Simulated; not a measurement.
**C2H3F2I: rigid torsion scan from a Python script**

Wanted for C2H3F2I: a rigid torsion scan.

Computed with an electronic-structure code, driven from Python. Level of theory: Hartree-Fock/def2-SVP.

## 1. The system

Bond lengths: F1–C2 1.388 Å, C2–C3 1.545 Å, C3–F4 1.388 Å, C3–I5 2.117 Å, C2–H6 1.109 Å, C2–H7 1.123 Å, C3–H8 1.024 Å. Angles: F1–C2–C3 110.2°, F1–C2–H6 108.9°, F1–C2–H7 104.8°, C3–C2–H6 111.6°, C3–C2–H7 112.8°, H6–C2–H7 108.3°, C2–C3–F4 105.1°, C2–C3–I5 111.1°, C2–C3–H8 109.8°, F4–C3–I5 105.6°, F4–C3–H8 112.1°, I5–C3–H8 112.8°.

The script holds or builds the structure itself.

## 2. The script

torsion.py reads:

```python
import dft as az
from ase import Atoms

BASIS_SET = "def2-SVP"
FUNCTIONAL = "hf"
FORCE_TOL = 0.02

atoms = Atoms(["F", "C", "C", "F", "I", "H", "H", "H"], positions=[
    (-0.0272, -1.0808, 1.531),
    (0.3514, -0.0255, 0.713),
    (-0.4505, -0.0593, -0.6073),
    (0.0735, -1.1277, -1.3226),
    (-0.0594, 1.6586, -1.7815),
    (0.1966, 0.9271, 1.26),
    (1.4542, -0.166, 0.5559),
    (-1.4464, -0.1835, -0.4042),
])

first = (
    az.Crystal.molecule_from_ase(atoms).calculation()
    .basis(gaussian=BASIS_SET)
    .functional(FUNCTIONAL)
    .relax(force_tolerance=FORCE_TOL, max_steps=80)
)
atoms.positions = first.run(threads=1).report["positions_ang"]

start = atoms.get_dihedral(0, 1, 2, 3)
energies = {}
for turn in range(0, 360, 30):
    turned = atoms.copy()
    turned.set_dihedral(0, 1, 2, 3, start + turn, indices=[2, 3, 4, 7])
    setup = (
        az.Crystal.molecule_from_ase(turned).calculation()
        .basis(gaussian=BASIS_SET)
        .functional(FUNCTIONAL)
    )
    energies[round((start + turn) % 360)] = setup.run(threads=1).report["free_energy_ev"]
floor = min(energies.values())
print("dihedral F0-C1-C2-F3 (deg)   E - E(min) (eV)")
for angle, e in sorted(energies.items()):
    print(f"{angle:8d} {(e - floor):14.3f}  " + "#" * int(30 * (e - floor) / max(max(energies.values()) - floor, 1e-9)))
```

## 3. Running it

Launch:

```console
$ python torsion.py
```

The log of the run:

```text
dihedral F0-C1-C2-F3 (deg)   E - E(min) (eV)
      25          0.289  #####################
      55          0.090  ######
      85          0.190  #############
     115          0.409  ##############################
     145          0.292  #####################
     175          0.055  ####
     205          0.090  ######
     235          0.212  ###############
     265          0.118  ########
     295          0.000
     325          0.154  ###########
     355          0.383  ############################
```

Run time: 32 s. Hardware: 1 thread of Arm Neoverse V2, shared host; peak memory 0.29 GiB.

## 4. The relaxation of run 0, step by step

The steps of the relaxation:

| step | E - E(step 1) (eV) | largest force component (eV/Å) |
| --- | --- | --- |
| 1 | 0.0000 | 4.9845 |
| 2 | -0.2567 | 1.4062 |
| 3 | -0.3094 | 0.4838 |
| 4 | -0.3164 | 0.2242 |
| 5 | -0.3188 | 0.0383 |
| 6 | -0.3194 | 0.0326 |
| 7 | -0.3195 | 0.0088 |

Step 1 is the start.

Before: Bond lengths: F1–C2 1.388 Å, C2–C3 1.545 Å, C3–F4 1.388 Å, C3–I5 2.117 Å, C2–H6 1.109 Å, C2–H7 1.123 Å, C3–H8 1.024 Å. Angles: F1–C2–C3 110.2°, F1–C2–H6 108.9°, F1–C2–H7 104.8°, C3–C2–H6 111.6°, C3–C2–H7 112.8°, H6–C2–H7 108.3°, C2–C3–F4 105.1°, C2–C3–I5 111.1°, C2–C3–H8 109.8°, F4–C3–I5 105.6°, F4–C3–H8 112.1°, I5–C3–H8 112.8°.

After: Bond lengths: F1–C2 1.356 Å, C2–C3 1.507 Å, C3–F4 1.336 Å, C3–I5 2.169 Å, C2–H6 1.087 Å, C2–H7 1.088 Å, C3–H8 1.085 Å. Angles: F1–C2–C3 108.2°, F1–C2–H6 109.0°, F1–C2–H7 109.0°, C3–C2–H6 110.5°, C3–C2–H7 110.1°, H6–C2–H7 110.0°, C2–C3–F4 110.1°, C2–C3–I5 110.3°, C2–C3–H8 111.9°, F4–C3–I5 109.3°, F4–C3–H8 109.3°, I5–C3–H8 105.9°.

Run 0 is this relaxation; the runs after it count from 1.

## 5. The engine's runs

One row for each of the 12 runs:

```tsv
run	turn (°)	energy from run 1 (eV)	SCF cycles	CPU time (s)
1	0	0.0000	12	1.1
2	30	0.1537	12	1.1
3	60	0.3834	12	1.1
4	90	0.2894	12	1.1
5	120	0.0903	12	1.1
6	150	0.1895	12	1.1
7	180	0.4092	12	1.1
8	210	0.2916	12	1.1
9	240	0.0546	12	1.1
10	270	0.0896	12	1.1
11	300	0.2123	12	1.1
12	330	0.1178	12	1.1
```

## 6. Outcome

| quantity | value |
| --- | --- |
| runs compared | 12 |
| range of energy | 0.409 eV |
| lowest point, turn (°) | 0 |

**Reading.** The lowest point is at 295° and the highest at 115°, 0.409 eV (39.5 kJ/mol) above it, with the rest of the molecule held. Run 0: After 6 moves the largest shift is 0.111 Å, of atom 4 (F). The scan is rigid and the energies are electronic, in a modest basis. With rigid groups the curve can differ much from the relaxed path, the start wasn't checked as a minimum of this torsion, and equivalent turns needn't return to the same energy. def2 sets replace the cores of elements past krypton by effective core potentials.
